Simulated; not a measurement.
# MgPbBr3: a trial structure relaxed, part 2 of 2

Where does this trial cell of MgPbBr3 go when cell and atoms are let free?

DFT PBE, scalar-relativistic, plane waves, PAW. Earlier steps stand in the parts before.

### 4 Relaxation on the finer mesh

The end of the coarse run is made exact in the group found at a tolerance of 0.06 Å and reduced to its primitive cell.

Contents of input.yaml:

```yaml
crystal:
  lattice:
    - [4.2562435033, 0.0, 0.0]
    - [0.0, 4.2562435033, 0.0]
    - [0.0, 0.0, 11.0049024603]
  atoms:
    - { symbol: Mg, position: [0.5, 0.5, 0.0] }
    - { symbol: Pb, position: [0.0, 0.0, 0.0] }
    - { symbol: Br, position: [0.0, 0.0, 0.7359563769] }
    - { symbol: Br, position: [0.0, 0.0, 0.2640436231] }
    - { symbol: Br, position: [0.0, 0.0, 0.5] }
basis:
  ecutwfc: 420
kpoints:
  mp_grid: { grid: [10, 10, 4] }
hamiltonian:
  xc: pbe
scf:
  occupations: { method: gaussian, width: 0.1 }
output:
  forces: true
  stress: true
  eigenvalues: true
relax:
  adjacent_minimum: "off"
  f_tol: 0.01
  max_steps: 80
  cell: { stress_tol: 0.05 }
```

Started as:

```console
dft run input.yaml --threads 1 --pin off --max-ram 2560MiB --backend cpu --events-out ev --progress --plain --runs-dir out
```

The log of the run, cut to the lines that bear on the results:

```text
Warning: RAYON_NUM_THREADS=1 ignored (pool sized by the plan → 1); use --threads N
[...]
Pseudopotentials: kind: paw
Pseudopotential: Mg, paw, valence charge 10, recommended cutoff 420 eV (normal), Mg.paw
Pseudopotential: Pb, paw, valence charge 14, recommended cutoff 420 eV (normal), Pb.paw
Pseudopotential: Br, paw, valence charge 7, recommended cutoff 420 eV (normal), Br.paw
Functional definition: PBE
[...]
Crystal: 5 atoms, lattice volume = 199.361 Å³
Basis set: ecut = 420 eV, 3885 PW (Γ), exchange–correlation on 60×60×150 points (8 copies of the dense FFT grid, shifted against one another)
Bands: 28, of which v1, the nominal top of the filled ones, is band 23 counted from 1 (22 counted from 0)
Symmetry: 16 space group operations
Space group: P4/mmm (ITA 123), of the structure as read, at distance tolerance 5.8e-5 Å
k-points: 63 of 400
[...]
        0.025182       0.000000       0.000000
        0.000000       0.025182       0.000000
        0.000000       0.000000      -0.018432
  P = ⅓ Tr σ = 0.0106 GPa (0.106 kbar)
--- Band table (eV; the first three rows and the last of 63) ---
[... band rows left out ...]
[...]
--- Relaxed structure (4 steps of the walk, 4 accepted, 1 SCFs on fresh bases) ---
  F+E_penalty+E_count = -22180.17280182 eV   max|allowed force component| = 3.647e-3 eV/Å   (the final SCF, on the basis selected at the relaxed cell)
  cell:  # Å, volume = 201.4527 Å³
    - [4.287811898269668, 4.209609685101262e-34, 0.0]
    - [2.8064064567341745e-34, 4.287811898269668, 0.0]
    - [0.0, 0.0, 10.957250857623794]
  atoms:
    - { symbol: Mg, position: [0.5, 0.5, 0.0] }
    - { symbol: Pb, position: [2.5346803926378224e-35, 9.456443584806379e-36, 0.0] }
    - { symbol: Br, position: [-1.0711410864285358e-35, -1.944315503418134e-36, 0.7395646063141731] }
    - { symbol: Br, position: [-1.1771946593422522e-35, -1.590803593705746e-36, 0.2604353936858268] }
    - { symbol: Br, position: [-1.0181142999716776e-35, -4.065386961692462e-36, 0.5] }
```

Run time: 96 s. Hardware: 1 thread of Intel Xeon Platinum 8488C (Sapphire Rapids), shared host; peak memory 0.66 GiB.

The steps of the relaxation:

| step | E - E(step 1) (eV/cell) | largest force component (eV/Å) | pressure (GPa) | volume (Å³) |
| --- | --- | --- | --- | --- |
| 1 | 0.0000 | 0.2289 | -0.01 | 199.36 |
| 2 | -0.0089 | 0.0429 | 0.37 | 199.05 |
| 3 | -0.0127 | 0.0191 | -0.03 | 201.33 |
| 4 | -0.0130 | 0.0038 | 0.01 | 201.45 |
| 5 | -0.0131 | 0.0036 | 0.01 | 201.45 |

Step 1 is the start. Step 5 repeats the geometry before it on a plane-wave basis chosen anew for that cell, so its energy need not be comparable with the rows above.

|  | before | after | change |
| --- | --- | --- | --- |
| a (Å) | 4.256 | 4.288 | +0.7 % |
| b (Å) | 4.256 | 4.288 | +0.7 % |
| c (Å) | 11.005 | 10.957 | -0.4 % |
| volume (Å³/atom) | 39.87 | 40.29 | +1.0 % |
| shortest distance (Å) | 2.597 | 2.625 | +1.1 % |
| space group (0.01 Å) | P4/mmm | P4/mmm | same |

The run keeps the 16 symmetry operations of the start, so it could not have lowered the symmetry.

### 5 Changing settings: mp_grid.grid [7, 7, 3], xc rpbe, occupations.method tetrahedron, ecutwfc left out, width left out

Contents of input.yaml:

```yaml
crystal:
  lattice:
    - [4.2878118983, 0.0, 0.0]
    - [0.0, 4.2878118983, 0.0]
    - [0.0, 0.0, 10.9572508576]
  atoms:
    - { symbol: Mg, position: [0.5, 0.5, 0.0] }
    - { symbol: Pb, position: [0.0, 0.0, 0.0] }
    - { symbol: Br, position: [0.0, 0.0, 0.7395646063] }
    - { symbol: Br, position: [0.0, 0.0, 0.2604353937] }
    - { symbol: Br, position: [0.0, 0.0, 0.5] }
kpoints:
  mp_grid: { grid: [7, 7, 3] }
hamiltonian:
  xc: rpbe
scf:
  occupations: { method: tetrahedron }
output:
  forces: true
  eigenvalues: true
  stress: true
```

Started as:

```console
dft run input.yaml --threads 1 --pin off --max-ram 2560MiB --backend cpu --events-out ev --progress --plain --runs-dir out
```

The log of the run, cut to the lines that bear on the results:

```text
Warning: output.forces, output.stress, relax.cell or npt_langevin: where a Kohn–Sham band that disperses or a degenerate level is filled in part under the method tetrahedron, the forces or the stress that this run publishes need not agree with its energy (scf.occupations.method in the [...]
Warning: RAYON_NUM_THREADS=1 ignored (pool sized by the plan → 1); use --threads N
[...]
[... 4 set-up lines as earlier in the session ...]
Functional definition: RPBE
[...]
Crystal: 5 atoms, lattice volume = 201.453 Å³
Basis set: ecut = 420 eV, 3909 PW (Γ), exchange–correlation on 60×60×150 points (8 copies of the dense FFT grid, shifted against one another)
Bands: 28, of which v1, the nominal top of the filled ones, is band 23 counted from 1 (22 counted from 0)
[... 1 set-up line as earlier in the session ...]
[...]
SCF iter   8: F=-22217.262203 eV  HF=-22217.262203 eV  |F-HF|=2.34e-8  |Δ(HF+E_count)|=   8.12e-6  Δρ=3.52e-6  dr2=2.98e-8  ethr=2.22e-10  ⟨swp⟩=6.3  Hψ=2378  notcnv=0
[...]
SCF converged after 8 iterations
Stability not checked: this state was not tested for a lower state beside it, because cold or Methfessel-Paxton smearing, or corrected tetrahedra, fill the levels in a way that the test cannot read (fill_not_monotonic; see scf.lower_state_search)
Free energy (F): -22217.262203 eV
[...]
E sigma→0 (E₀):  -22217.262203 eV
Entropy (-TS):   0.000057 eV (0.011 meV/atom)
Fermi energy:    2.117169 eV
[...]
--- Forces (eV/Å), atoms counted from 1 ---
  atom   1  Mg     0.00000000     0.00000000     0.00000000
  atom   2  Pb     0.00000000     0.00000000     0.00000000
  atom   3  Br     0.00000000     0.00000000    -0.09953591
  atom   4  Br     0.00000000     0.00000000     0.09953591
  atom   5  Br    -0.00000000    -0.00000000     0.00000000
[...]
--- Stress (GPa, compression-positive) ---
        0.753356       0.000000       0.000000
        0.000000       0.753356       0.000000
        0.000000       0.000000       1.241046
  P = ⅓ Tr σ = 0.9159 GPa (9.159 kbar)
--- Band table (eV; the first three rows and the last of 20) ---
[... band rows left out ...]
[...]
```

It took 5.2 s on 1 thread of Intel Xeon Platinum 8488C (Sapphire Rapids), shared host; peak memory 0.45 GiB.

| run | ending | energy change | pressure (GPa) | gap (eV) | force (eV/Å) | cycles | time |
| --- | --- | --- | --- | --- | --- | --- | --- |
| step 4 | converged | - | 0.0 | 0.00 | 0.00 | - | 96 s |
| variant | converged | not comparable | 0.9 | 0.00 | 0.10 | 8 | 5.2 s |

A change of functional puts the total energy on another scale; the pressure goes from 0.0 to 0.9 GPa and the largest force goes from 0.00 to 0.10 eV/Å. The k-point mesh and smearing changed too.

### 6 Outcome

The summary covers parts 1 to 2. Changes of volume or cell count from the first structure of part 1.

| quantity | value |
| --- | --- |
| symmetry at the end (tolerance 0.05 Å) | space group P4/mmm (No. 123) |
| conventional cell | a = 4.288 Å, b = 4.288 Å, c = 10.957 Å, α = 90.00°, β = 90.00°, γ = 90.00° |
| volume | 40.29 Å³/atom |
| energy over the elements | -0.08 eV/atom |
| gap on the mesh | none (metal) |

**Reading.** The space group P4/mmm (No. 123) is kept, and the volume per atom grows by 25.8 % from the first guess. It lies below the elements, which doesn't yet make it stable: competing phases were not computed in this session. No finished test with a distortion of lower symmetry is shown, so the end may be a saddle point. The runs treat Pb without spin-orbit coupling. Spin polarisation is off in the runs that give these values; a magnetic solution could lie lower. Where forces pass 15 eV/Å atoms stand far too close, the PAW spheres overlap strongly and those numbers are rough.
